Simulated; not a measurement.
# NaHg2: the cost of one run

Method: DFT PBEsol, scalar-relativistic.

### 1 The system as given

It takes space group P6/mmm (No. 191, hexagonal). Conventional cell: a = 5.029 Å, b = 5.029 Å, c = 3.230 Å, α = 90.00°, β = 90.00°, γ = 120.00°. Na (site symmetry 6/mmm) is surrounded by 2 Na at 3.23 Å and 12 Hg at 3.32 Å. Hg (site symmetry -6m2) is surrounded by 5 Hg at 2.90 to 3.23 Å and 6 Na at 3.32 Å.

Structure file:

```
CELL_PARAMETERS angstrom
5.02900 0.00000 0.00000
-2.51450 4.35524 0.00000
0.00000 0.00000 3.23040
ATOMIC_POSITIONS crystal
Na 0.00000 0.00000 0.00000
Hg 0.33333 0.66667 0.50000
Hg 0.66667 0.33333 0.50000
```

Atoms are numbered in the order of the input: Na1, Hg2, Hg3.

### 2 The deformed structure

Space group P6/mmm before, P6/mmm after.

### 3 Full-potential LAPW

input.yaml

```yaml
crystal:
  lattice:
    - [4.928419255, 0.0, 0.0]
    - [-2.4642096275, 4.2681362754, 0.0]
    - [0.0, 0.0, 3.2304]
  atoms:
    - { symbol: Na, position: [0.0, 0.0, 0.0] }
    - { symbol: Hg, position: [0.3333333333, 0.6666666667, 0.5] }
    - { symbol: Hg, position: [0.6666666667, 0.3333333333, 0.5] }
kpoints:
  mp_grid: { grid: [8, 8, 10] }
  band_path:
    path:
      - [0.0, 0.0, 0.0]
      - [0.5, 0.0, 0.0]
      - [0.3333333333, 0.3333333333, 0.0]
      - [0.0, 0.0, 0.0]
      - [0.0, 0.0, 0.5]
      - [0.5, 0.0, 0.5]
      - [0.3333333333, 0.3333333333, 0.5]
      - [0.0, 0.0, 0.5]
      - [0.5, 0.0, 0.5]
    npoints: 5
scf:
  occupations: { method: fermi_dirac, width: 0.05 }
hamiltonian:
  xc: pbesol
  pseudopotentials: { kind: all_electron, lapw: { basis_error: 0.001 } }
output:
  forces: true
  stress: true
  eigenvalues: true
```

The run is started by

```console
> dft run input.yaml --threads 1 --pin off --max-ram 4096MiB --backend cpu --events-out ev --progress --plain --runs-dir out
```

What time and memory should one allow on 1 thread of Arm Neoverse V1, shared host?

About 76 s, with a peak of 0.59 GiB.
